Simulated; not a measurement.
# KTaH4: a trial structure relaxed

The task: take a trial cell of KTaH4 to zero force and stress.

Program: an electronic-structure code. Level of theory: DFT PBE, scalar-relativistic, plane waves, PAW. These are calculated values, not measurements.

## (1) Starting point

The structure is orthorhombic, space group Pmmm (No. 47). Conventional cell: a = 3.454 Å, b = 3.730 Å, c = 5.982 Å, α = 90.00°, β = 90.00°, γ = 90.00°. Around K (site symmetry mmm) lie 12 H at 2.73 Å. Around Ta (site symmetry mmm) lie 12 H at 2.73 Å. H (site symmetry mm2) is surrounded by 3 H at 1.99 Å and 2 K at 2.73 Å and 4 Ta at 2.73 Å. Around H (site symmetry mm2) lie 3 H at 1.99 Å and 2 Ta at 2.73 Å and 4 K at 2.73 Å.

As a file:

```cif
data_structure
_symmetry_space_group_name_H-M 'Pmmm'
_symmetry_Int_Tables_number 47
_cell_length_a 3.4538
_cell_length_b 3.7301
_cell_length_c 5.9822
_cell_angle_alpha 90.000
_cell_angle_beta 90.000
_cell_angle_gamma 90.000
_cell_volume 77.07
loop_
_atom_site_label
_atom_site_type_symbol
_atom_site_symmetry_multiplicity
_atom_site_Wyckoff_symbol
_atom_site_fract_x
_atom_site_fract_y
_atom_site_fract_z
_atom_site_occupancy
K1 K 1 a 0.00000 0.00000 0.00000 1
Ta1 Ta 1 d 0.50000 0.00000 0.50000 1
H1 H 2 r 0.00000 0.50000 0.66667 1
H2 H 2 t 0.50000 0.50000 0.16667 1
```

A structure generator made this guess: ordered mixture on the cation sites of aluminium diboride (Pmmm, No. 47). Its size is a rough estimate.

## (2) Probe: one point on a coarse mesh

input.yaml

```yaml
crystal:
  lattice:
    - [3.45379747, 0.0, 0.0]
    - [0.0, 3.73010127, 0.0]
    - [0.0, 0.0, 5.98215269]
  atoms:
    - { symbol: K, position: [0.0, 0.0, 0.0] }
    - { symbol: Ta, position: [0.5, 0.0, 0.5] }
    - { symbol: H, position: [0.0, 0.5, 0.66666667] }
    - { symbol: H, position: [0.5, 0.5, 0.16666667] }
    - { symbol: H, position: [0.5, 0.5, 0.83333333] }
    - { symbol: H, position: [0.0, 0.5, 0.33333333] }
basis:
  ecutwfc: 420
kpoints:
  mp_grid: { grid: [6, 6, 4] }
hamiltonian:
  xc: pbe
scf:
  occupations: { method: gaussian, width: 0.1 }
  lower_state_search: "off"
output:
  forces: true
  stress: true
  eigenvalues: true
```

Run with:

```sh
> dft run input.yaml --threads 1 --pin off --max-ram 2560MiB --backend cpu --events-out ev --progress --plain --runs-dir out
```

Log, cut to the lines that bear on the results:

```text
Warning: RAYON_NUM_THREADS=1 ignored (pool sized by the plan → 1); use --threads N
[...]
Pseudopotentials: kind: paw
Pseudopotential: K, paw, valence charge 9, recommended cutoff 420 eV (normal), K.paw
Pseudopotential: Ta, paw, valence charge 13, recommended cutoff 420 eV (normal), Ta.paw
Pseudopotential: H, paw, valence charge 1, recommended cutoff 420 eV (normal), H.paw
Functional definition: PBE
[...]
Crystal: 6 atoms, lattice volume = 77.068 Å³
Basis set: ecut = 420 eV, 1505 PW (Γ), exchange–correlation on 48×50×80 points (8 copies of the dense FFT grid, shifted against one another)
Bands: 19, of which v1, the nominal top of the filled ones, is band 13 counted from 1 (12 counted from 0)
Symmetry: 8 space group operations
Space group: Pmmm (ITA 47), of the structure as read, at distance tolerance 4.3e-5 Å
k-points: 48 of 144
[...]
SCF iter   1: F=—  HF=-11527.130657 eV  |F-HF|=—  |Δ(HF+E_count)|=         —  Δρ=7.94e-3  dr2=5.89e-2  ethr=1.77e-3  ⟨swp⟩=5.4  Hψ=4779  notcnv=0
[...]
SCF iter   7: F=-11527.120766 eV  HF=-11527.120766 eV  |F-HF|=4.45e-9  |Δ(HF+E_count)|=   3.75e-8  Δρ=5.50e-6  dr2=4.24e-8  ethr=3.85e-10  ⟨swp⟩=7.6  Hψ=3621  notcnv=0
[...]
SCF converged after 7 iterations
Free energy (F): -11527.120766 eV
[...]
E sigma→0 (E₀):  -11527.113323 eV
Entropy (-TS):   -0.014886 eV (-2.481 meV/atom)
Fermi energy:    6.620100 eV
[...]
--- Forces (eV/Å), atoms counted from 1 ---
  atom   1  K     -0.00000000    -0.00000000     0.00000000
  atom   2  Ta     0.00000000     0.00000000     0.00000000
  atom   3  H      0.00000000    -0.00000000    -0.72960236
  atom   4  H      0.00000000     0.00000000     0.76731398
  atom   5  H      0.00000000    -0.00000000    -0.76731398
  atom   6  H      0.00000000     0.00000000     0.72960236
[...]
--- Stress (GPa, compression-positive) ---
      -11.698049      -0.000000      -0.000000
       -0.000000     -27.685376      -0.000000
       -0.000000      -0.000000      -3.104264
  P = ⅓ Tr σ = -14.1626 GPa (-141.626 kbar)
--- Band table (eV; the first three rows and the last of 48) ---
  k-point 0: bands = ["-62.8271", "-29.2356", "-29.1500", "-29.0910", "-23.3474", "-7.0015", "-6.7383", "-6.6333", "-1.1501", "2.6358", "3.2159", "5.1362", "7.0173", "7.2580", "7.4345", "8.0902", "9.3184", "9.4492", "12.6766"]
[...]
```

It took 2.8 s on 1 thread of Arm Neoverse V2, shared host; peak memory 0.34 GiB.

Read-out: pressure -14.2 GPa, largest force 0.77 eV/Å, gap on this mesh none (metal). A guess like this is first relaxed loosely on the coarse mesh.

## (3) A loose first relaxation

input.yaml, as its differences from that of step 2:

```diff
@@ -25 +25,6 @@
   eigenvalues: true
+relax:
+  adjacent_minimum: "off"
+  f_tol: 0.04
+  max_steps: 70
+  cell: { stress_tol: 0.4 }
```

Run with:

```sh
> dft run input.yaml --threads 1 --pin off --max-ram 2560MiB --backend cpu --events-out ev --progress --plain --runs-dir out
```

Log:

```text
Warning: RAYON_NUM_THREADS=1 ignored (pool sized by the plan → 1); use --threads N
Engine: dft, aarch64-unknown-linux-gnu
Pseudopotentials: kind: paw
Pseudopotential: K, paw, valence charge 9, recommended cutoff 420 eV (normal), K.paw
Pseudopotential: Ta, paw, valence charge 13, recommended cutoff 420 eV (normal), Ta.paw
Pseudopotential: H, paw, valence charge 1, recommended cutoff 420 eV (normal), H.paw
Functional definition: PBE
  parameter kappa = 0.804
  parameter beta = 0.06672455060314922
  exchange = pbe_x(kappa = kappa, mu = beta*pi^2/3)
  correlation = pbe_c(beta = beta)
Crystal: 6 atoms, lattice volume = 77.068 Å³
Basis set: ecut = 420 eV, 1505 PW (Γ), exchange–correlation on 48×50×80 points (8 copies of the dense FFT grid, shifted against one another)
Bands: 19, of which v1, the nominal top of the filled ones, is band 13 counted from 1 (12 counted from 0)
Symmetry: 8 space group operations
Space group: Pmmm (ITA 47), of the structure as read, at distance tolerance 4.3e-5 Å
k-points: 48 of 144
Non-local potential: K, projectors of the file, l = 0: 3, l = 1: 2, l = 2: 2
Non-local potential: Ta, projectors of the file, l = 0: 3, l = 1: 2, l = 2: 2, l = 3: 1
Non-local potential: H, projectors of the file, l = 0: 2, l = 1: 1
PAW form: soft (Blöchl's): semilocal exchange-correlation on the pseudo side does not see the compensation charge
PAW one-centre angular grid: K, 110 points (default); XC on 64 Gauss nodes
PAW one-centre angular grid: Ta, 590 points (default); XC on 64 Gauss nodes
PAW one-centre angular grid: H, 110 points (default); XC on 64 Gauss nodes
Initial density: superposition of atomic densities (neutral atoms: chi_scale 0, normalization atom), corrected by the library's trained network
Initial wavefunctions: pseudopotential atomic-orbital guess
Functional: x = pbe(κ = 0.804, μ = 0.2195149727645171), c = pbe(β = 0.06672455060314922)
SCF iter   1: F=—  HF=-11527.130657 eV  |F-HF|=—  |Δ(HF+E_count)|=         —  Δρ=7.94e-3  dr2=5.89e-2  ethr=1.77e-3  ⟨swp⟩=5.4  Hψ=4779  notcnv=0
preconditioner: auto → Kerker (q_TF=auto, 2.276 Å⁻¹)  [metal: Δε(μ)=0.018 eV  Ē_g=8.874 eV  σ=0.100 eV  W_gap=0.10  n_scr=16 (ndim 8)  ℏωp=16.9 eV  f_vac=0.000  D(μ)=2.87/eV (n_scr^D=20)]
SCF iter   2: F=—  HF=-11527.124384 eV  |F-HF|=—  |Δ(HF+E_count)|=   6.27e-3  Δρ=4.40e-3  dr2=2.11e-2  ethr=2.26e-4  ⟨swp⟩=1.0  Hψ=1296  notcnv=0
SCF iter   3: F=—  HF=-11527.121024 eV  |F-HF|=—  |Δ(HF+E_count)|=   3.36e-3  Δρ=7.82e-4  dr2=1.09e-3  ethr=8.10e-5  ⟨swp⟩=1.6  Hψ=922  notcnv=0
SCF iter   4: F=—  HF=-11527.120808 eV  |F-HF|=—  |Δ(HF+E_count)|=   2.17e-4  Δρ=2.74e-4  dr2=1.20e-4  ethr=4.18e-6  ⟨swp⟩=1.9  Hψ=970  notcnv=0
SCF iter   5: F=—  HF=-11527.120786 eV  |F-HF|=—  |Δ(HF+E_count)|=   2.14e-5  Δρ=7.48e-5  dr2=6.13e-6  ethr=4.60e-7  ⟨swp⟩=2.1  Hψ=1117  notcnv=0
SCF iter   6: F=—  HF=-11527.120766 eV  |F-HF|=—  |Δ(HF+E_count)|=   2.04e-5  Δρ=2.04e-5  dr2=6.50e-7  ethr=2.36e-8  ⟨swp⟩=2.7  Hψ=1410  notcnv=0
SCF iter   7: F=-11527.120766 eV  HF=-11527.120766 eV  |F-HF|=4.45e-9  |Δ(HF+E_count)|=   3.75e-8  Δρ=5.50e-6  dr2=4.24e-8  ethr=3.85e-10  ⟨swp⟩=7.6  Hψ=3621  notcnv=0
SCF 1 converged in 7 iterations: F = -11527.120766 eV  dr2 = 4.24e-8
relax step   1: F+E_penalty+E_count = -11527.12076579 eV  Δ(F+E_penalty+E_count) = +0.000e0 eV  max|allowed force component| = 7.673e-1 eV/Å  Δτ_max = 0.0000 Å  P = -14.163 GPa  Ω = 77.068 Å³  (7 SCF iters, dr2 threshold 1.00e-7 eV, accepted)
Crystal: 6 atoms, lattice volume = 71.527 Å³
Basis set: ecut = 420 eV, 1407 PW (Γ), exchange–correlation on 48×50×80 points (8 copies of the dense FFT grid, shifted against one another)
Initial density: handed on by an earlier stage of this run
Initial wavefunctions: those handed on with the density
iter 1 solved again at ethr=2.73e-4 eV; its pass at ethr=3.10e-3 eV (dr2=7.11e-2 eV) is discarded
SCF iter   1: F=—  HF=-11528.056355 eV  |F-HF|=—  |Δ(HF+E_count)|=         —  Δρ=7.68e-3  dr2=7.15e-2  ethr=2.73e-4  ⟨swp⟩=1.0  Hψ=5333  notcnv=0
preconditioner: auto → Kerker (q_TF=auto, 2.305 Å⁻¹)  [metal: Δε(μ)=0.071 eV  Ē_g=9.208 eV  σ=0.100 eV  W_gap=0.34  n_scr=16 (ndim 8)  ℏωp=17.6 eV  f_vac=0.000  D(μ)=2.22/eV (n_scr^D=16)]
SCF iter   2: F=—  HF=-11528.048962 eV  |F-HF|=—  |Δ(HF+E_count)|=   7.39e-3  Δρ=4.38e-3  dr2=2.27e-2  ethr=2.73e-4  ⟨swp⟩=1.0  Hψ=912  notcnv=0
SCF iter   3: F=—  HF=-11528.045531 eV  |F-HF|=—  |Δ(HF+E_count)|=   3.43e-3  Δρ=5.07e-4  dr2=1.89e-4  ethr=8.74e-5  ⟨swp⟩=1.3  Hψ=925  notcnv=0
SCF iter   4: F=—  HF=-11528.045553 eV  |F-HF|=—  |Δ(HF+E_count)|=   2.15e-5  Δρ=1.05e-4  dr2=2.29e-5  ethr=7.25e-7  ⟨swp⟩=2.0  Hψ=1132  notcnv=0
SCF iter   5: F=—  HF=-11528.045550 eV  |F-HF|=—  |Δ(HF+E_count)|=   2.66e-6  Δρ=3.86e-5  dr2=3.48e-6  ethr=8.82e-8  ⟨swp⟩=1.6  Hψ=972  notcnv=0
SCF iter   6: F=-11528.045550 eV  HF=-11528.045550 eV  |F-HF|=1.11e-7  |Δ(HF+E_count)|=   4.03e-7  Δρ=1.52e-5  dr2=3.23e-7  ethr=2.31e-9  ⟨swp⟩=5.5  Hψ=3828  notcnv=0
SCF 2 converged in 6 iterations: F = -11528.045550 eV  dr2 = 3.23e-7
relax step   2: F+E_penalty+E_count = -11528.04554978 eV  Δ(F+E_penalty+E_count) = -9.248e-1 eV  max|allowed force component| = 1.006e0 eV/Å  Δτ_max = 0.0485 Å  P = -13.566 GPa  Ω = 71.527 Å³  energy of the carried Pulay correction = +3.378e-3 eV  (6 SCF iters, dr2 threshold 6.00e-7 eV, accepted)
Crystal: 6 atoms, lattice volume = 66.667 Å³
Basis set: ecut = 420 eV, 1307 PW (Γ), exchange–correlation on 48×50×80 points (8 copies of the dense FFT grid, shifted against one another)
iter 1 solved again at ethr=1.95e-4 eV; its pass at ethr=3.10e-3 eV (dr2=5.07e-2 eV) is discarded
SCF iter   1: F=—  HF=-11528.970740 eV  |F-HF|=—  |Δ(HF+E_count)|=         —  Δρ=7.61e-3  dr2=5.13e-2  ethr=1.95e-4  ⟨swp⟩=1.0  Hψ=5309  notcnv=0
preconditioner: auto → none  [insulator: Δε(μ)=0.118 eV  Ē_g=9.676 eV  σ=0.100 eV  W_gap=0.56  n_scr=16 (ndim 8)  ℏωp=18.2 eV  f_vac=0.000  D(μ)=2.52/eV (n_scr^D=16)  ε∞_Penn≈4.5]
SCF iter   2: F=—  HF=-11528.961266 eV  |F-HF|=—  |Δ(HF+E_count)|=   9.47e-3  Δρ=3.23e-3  dr2=6.88e-3  ethr=1.95e-4  ⟨swp⟩=1.1  Hψ=917  notcnv=0
SCF iter   3: F=—  HF=-11528.960522 eV  |F-HF|=—  |Δ(HF+E_count)|=   7.44e-4  Δρ=1.10e-3  dr2=9.06e-4  ethr=2.65e-5  ⟨swp⟩=1.4  Hψ=947  notcnv=0
SCF iter   4: F=—  HF=-11528.960473 eV  |F-HF|=—  |Δ(HF+E_count)|=   4.90e-5  Δρ=2.77e-4  dr2=6.01e-5  ethr=3.49e-6  ⟨swp⟩=1.6  Hψ=1003  notcnv=0
SCF iter   5: F=—  HF=-11528.960474 eV  |F-HF|=—  |Δ(HF+E_count)|=   9.04e-7  Δρ=1.04e-4  dr2=4.49e-6  ethr=2.31e-7  ⟨swp⟩=2.1  Hψ=1077  notcnv=0
SCF iter   6: F=-11528.960477 eV  HF=-11528.960477 eV  |F-HF|=9.12e-8  |Δ(HF+E_count)|=   2.66e-6  Δρ=1.90e-5  dr2=1.18e-7  ethr=2.31e-9  ⟨swp⟩=5.5  Hψ=3804  notcnv=0
SCF 3 converged in 6 iterations: F = -11528.960477 eV  dr2 = 1.18e-7
relax step   3: F+E_penalty+E_count = -11528.96047694 eV  Δ(F+E_penalty+E_count) = -9.149e-1 eV  max|allowed force component| = 1.195e0 eV/Å  Δτ_max = 0.0625 Å  P = -12.205 GPa  Ω = 66.667 Å³  energy of the carried Pulay correction = +6.555e-3 eV  (6 SCF iters, dr2 threshold 6.00e-7 eV, accepted)
[... 11 lines left out ...]
relax step   4: F+E_penalty+E_count = -11529.87745765 eV  Δ(F+E_penalty+E_count) = -9.170e-1 eV  max|allowed force component| = 1.284e0 eV/Å  Δτ_max = 0.0891 Å  P = -10.125 GPa  Ω = 62.670 Å³  energy of the carried Pulay correction = +9.335e-3 eV  (6 SCF iters, dr2 threshold 6.00e-7 eV, accepted)
[... 12 lines left out ...]
relax step   5: F+E_penalty+E_count = -11530.69967814 eV  Δ(F+E_penalty+E_count) = -8.222e-1 eV  max|allowed force component| = 1.155e0 eV/Å  Δτ_max = 0.1028 Å  P = -6.521 GPa  Ω = 59.146 Å³  energy of the carried Pulay correction = +1.192e-2 eV  (7 SCF iters, dr2 threshold 6.00e-7 eV, accepted)
[... 12 lines left out ...]
relax step   6: F+E_penalty+E_count = -11531.35734830 eV  Δ(F+E_penalty+E_count) = -6.577e-1 eV  max|allowed force component| = 4.797e-1 eV/Å  Δτ_max = 0.1759 Å  P = +1.110 GPa  Ω = 55.439 Å³  energy of the carried Pulay correction = +1.479e-2 eV  (7 SCF iters, dr2 threshold 6.00e-7 eV, accepted)
[... 10 lines left out ...]
relax step   7: F+E_penalty+E_count = -11531.42415492 eV  Δ(F+E_penalty+E_count) = -6.681e-2 eV  max|allowed force component| = 3.399e-1 eV/Å  Δτ_max = 0.0282 Å  P = +0.838 GPa  Ω = 56.538 Å³  energy of the carried Pulay correction = +1.392e-2 eV  (5 SCF iters, dr2 threshold 6.00e-7 eV, accepted)
[... 11 lines left out ...]
relax step   8: F+E_penalty+E_count = -11531.46548225 eV  Δ(F+E_penalty+E_count) = -4.133e-2 eV  max|allowed force component| = 1.427e-1 eV/Å  Δτ_max = 0.0585 Å  P = +0.519 GPa  Ω = 57.414 Å³  energy of the carried Pulay correction = +1.324e-2 eV  (6 SCF iters, dr2 threshold 6.00e-7 eV, accepted)
[... 11 lines left out ...]
relax step   9: F+E_penalty+E_count = -11531.47350749 eV  Δ(F+E_penalty+E_count) = -8.025e-3 eV  max|allowed force component| = 6.087e-3 eV/Å  Δτ_max = 0.0410 Å  P = +0.214 GPa  Ω = 58.232 Å³  energy of the carried Pulay correction = +1.262e-2 eV  (6 SCF iters, dr2 threshold 6.00e-7 eV, accepted)
Basis set: ecut = 420 eV, 1131 PW (Γ), exchange–correlation on 48×40×90 points (8 copies of the dense FFT grid, shifted against one another)
Initial wavefunctions: pseudopotential atomic-orbital guess (no wavefunctions were taken with the density)
iter 1 solved again at ethr=1.03e-6 eV; its pass at ethr=3.10e-3 eV (dr2=2.67e-4 eV) is discarded
SCF iter   1: F=—  HF=-11531.469988 eV  |F-HF|=—  |Δ(HF+E_count)|=         —  Δρ=4.00e-4  dr2=7.23e-6  ethr=1.03e-6  ⟨swp⟩=2.4  Hψ=6863  notcnv=0
preconditioner: auto → Kerker (q_TF=auto, 2.385 Å⁻¹)  [metal: Δε(μ)=0.028 eV  Ē_g=11.623 eV  σ=0.100 eV  W_gap=0.16  n_scr=12 (ndim 8)  ℏωp=19.5 eV  f_vac=0.000  D(μ)=1.84/eV (n_scr^D=12)]
SCF iter   2: F=—  HF=-11531.470040 eV  |F-HF|=—  |Δ(HF+E_count)|=   5.14e-5  Δρ=2.11e-4  dr2=2.01e-6  ethr=2.78e-8  ⟨swp⟩=2.0  Hψ=1316  notcnv=0
SCF iter   3: F=—  HF=-11531.470109 eV  |F-HF|=—  |Δ(HF+E_count)|=   6.89e-5  Δρ=6.79e-6  dr2=1.03e-8  ethr=7.73e-9  ⟨swp⟩=2.0  Hψ=1156  notcnv=0
SCF iter   4: F=-11531.470109 eV  HF=-11531.470109 eV  |F-HF|=2.36e-9  |Δ(HF+E_count)|=   2.42e-8  Δρ=1.82e-6  dr2=3.28e-9  ethr=1.48e-11  ⟨swp⟩=4.8  Hψ=3449  notcnv=0
SCF 10 converged in 4 iterations: F = -11531.470109 eV  dr2 = 3.28e-9
relax step  10: F+E_penalty+E_count = -11531.47010862 eV  Δ(F+E_penalty+E_count) = +3.399e-3 eV  max|allowed force component| = 6.990e-3 eV/Å  Δτ_max = 0.0000 Å  P = +0.178 GPa  Ω = 58.232 Å³  stress off target by 2.23e-1 GPa  SCF on the basis re-selected at this cell (its energy is not comparable with the rows above)  (4 SCF iters)
basis re-selected at this cell: Δ(F+E_penalty+E_count) = +3.399e-3 eV, ΔP = -0.036 GPa vs the last step (what re-selecting the basis moved, of the pressure what is left beyond the Pulay correction that the steps carried, after the strain that the cell walked since its last selection, with what the two solves' SCF thresholds leave and, on support functions, any second-order correction that the steps lacked; it is no measure of the basis error at this ecutwfc). The dense FFT grid was sized anew with the basis: this SCF ran on 24×20×45 points, the steps before it on 24×25×40, so part of this shift can come from that change (see relax.cell in the input reference). This SCF's stress stands 2.23e-1 GPa from its target on what of the cell is left free (relax.cell.stress_tol is 4.00e-1 GPa) and its largest allowed force component is 6.99e-3 eV/Å (relax.f_tol is 4.00e-2 eV/Å): within both
SCF converged after 4 iterations
Free energy (F): -11531.470109 eV
Harris-Foulkes:  -11531.470109 eV  (|F-HF|=2.36e-9)
Internal energy: -11531.460895 eV  (E = F + TS)
E sigma→0 (E₀):  -11531.465502 eV
Entropy (-TS):   -0.009213 eV (-1.536 meV/atom)
Fermi energy:    10.737863 eV
--- Per-component energies (eV) ---
  E_band       = -274.447306
  E_kinetic    = 674.801685
  E_local      = -1425.629872  (includes V_loc(G=0)·N_el)
  E_nonlocal   = 32.830345
  E_hartree    = 502.055555
  E_xc         = -390.069458
  E_vxc        = -416.336951  (∫ρ·V_xc dr)
  E_paw        = -9180.304656  (= ΣΔE_a)
  E_vpaw       = -144.220280  (= ΣTr[D̂ρ^β])
  E_aug_tail   = -0.004250  (compensation charges beyond the density's cutoff)
  E_ewald      = -1745.140244
  E_smearing   = -0.009213  (= −TS)
  E_closure    = 0.000000  (closes the sum)
  Σ components = -11531.470109   (vs F -11531.470109, Δ=0.00e0)
--- Forces (eV/Å), atoms counted from 1 ---
  atom   1  K      0.00000000     0.00000000     0.00000000
  atom   2  Ta     0.00000000     0.00000000     0.00000000
  atom   3  H      0.00000000     0.00000000    -0.00030470
  atom   4  H      0.00000000     0.00000000    -0.00698994
  atom   5  H     -0.00000000    -0.00000000     0.00698994
  atom   6  H     -0.00000000    -0.00000000     0.00030470
  max |Σ_I F_I| component: 1.79e-18 eV/Å
--- Stress (GPa, compression-positive) ---
        0.136209       0.000000      -0.000000
        0.000000       0.222999      -0.000000
       -0.000000      -0.000000       0.176100
  P = ⅓ Tr σ = 0.1784 GPa (1.784 kbar)
--- Band table (eV; the first three rows and the last of 48) ---
  k-point 0: bands = ["-57.8253", "-24.3957", "-24.3087", "-23.7844", "-21.7357", "-5.1626", "-4.7920", "-4.0279", "-0.3523", "4.3902", "5.3766", "7.7293", "11.2190", "11.9035", "12.4226", "13.0893", "13.6522", "14.2303", "17.0564"]
  k-point 1: bands = ["-57.8253", "-24.3962", "-24.3087", "-23.7844", "-21.7347", "-5.1945", "-4.7923", "-4.0280", "-0.1878", "3.9149", "5.6373", "7.9422", "10.9394", "11.2911", "13.1080", "13.2890", "14.1073", "14.2307", "16.3425"]
  k-point 2: bands = ["-57.8253", "-24.3966", "-24.3087", "-23.7844", "-21.7337", "-5.2255", "-4.7927", "-4.0281", "-0.0059", "3.5314", "5.7970", "8.1704", "10.4195", "11.3685", "13.1269", "13.5857", "14.2311", "14.8803", "15.8591"]
  k-point 47: bands = ["-57.7489", "-24.7771", "-24.3938", "-24.2374", "-21.1958", "-6.3108", "-5.1956", "-4.5602", "2.3945", "4.2503", "6.9700", "9.4776", "9.8165", "10.2280", "11.4019", "13.3973", "13.4696", "14.9528", "15.8415"]
--- Relaxed structure (9 steps of the walk, 9 accepted, 1 SCFs on fresh bases) ---
  F+E_penalty+E_count = -11531.47010862 eV   max|allowed force component| = 6.990e-3 eV/Å   (the final SCF, on the basis selected at the relaxed cell)
  cell:  # Å, volume = 58.2317 Å³
    - [3.2996839135655565, 3.282451512282192e-33, -2.559530643505757e-33]
    - [3.545047635545702e-33, 2.791949615994979, -4.035252628177844e-17]
    - [-4.433237112825089e-33, -6.4715394079592e-17, 6.320905205212569]
  atoms:
    - { symbol: K, position: [1.5247607126435955e-36, -1.989987524921132e-35, -3.8664419891892504e-19] }
    - { symbol: Ta, position: [0.49999999999999994, 3.0814879110195774e-33, 0.5] }
    - { symbol: H, position: [-2.178229589491878e-37, 0.49999999999999994, 0.6205537163796558] }
    - { symbol: H, position: [0.49999999999999994, 0.49999999999999994, 0.26804394673100657] }
    - { symbol: H, position: [0.49999999999999994, 0.49999999999999994, 0.7319560532689932] }
    - { symbol: H, position: [-2.178229589491878e-37, 0.49999999999999994, 0.37944628362034416] }
```

Run time: 31 s. Hardware: 1 thread of Arm Neoverse V2, shared host; peak memory 0.37 GiB.

Step by step:

| step | E - E(step 1) (eV/cell) | largest force component (eV/Å) | pressure (GPa) | volume (Å³) |
| --- | --- | --- | --- | --- |
| 1 | 0.0000 | 0.7673 | -14.16 | 77.07 |
| 2 | -0.9248 | 1.0060 | -13.57 | 71.53 |
| 3 | -1.8397 | 1.1950 | -12.21 | 66.67 |
| 4 | -2.7567 | 1.2845 | -10.13 | 62.67 |
| 5 | -3.5789 | 1.1550 | -6.52 | 59.15 |
| 6 | -4.2366 | 0.4797 | 1.11 | 55.44 |
| 7 | -4.3034 | 0.3399 | 0.84 | 56.54 |
| 8 | -4.3447 | 0.1427 | 0.52 | 57.41 |
| 9 | -4.3527 | 0.0061 | 0.21 | 58.23 |
| 10 | -4.3493 | 0.0070 | 0.18 | 58.23 |

Step 1 is the start. Step 10 repeats the geometry before it on a plane-wave basis chosen anew for that cell, so its energy need not be comparable with the rows above.

|  | before | after | change |
| --- | --- | --- | --- |
| a (Å) | 3.454 | 3.300 | -4.5 % |
| b (Å) | 3.730 | 2.792 | -25.2 % |
| c (Å) | 5.982 | 6.321 | +5.7 % |
| volume (Å³/atom) | 12.84 | 9.71 | -24.4 % |
| shortest distance (Å) | 1.994 | 1.524 | -23.6 % |
| space group (0.01 Å) | Pmmm | Pmmm | same |

The run keeps the 8 symmetry operations of the start, so it could not have lowered the symmetry.

(Part 1 of 2 ends here.)
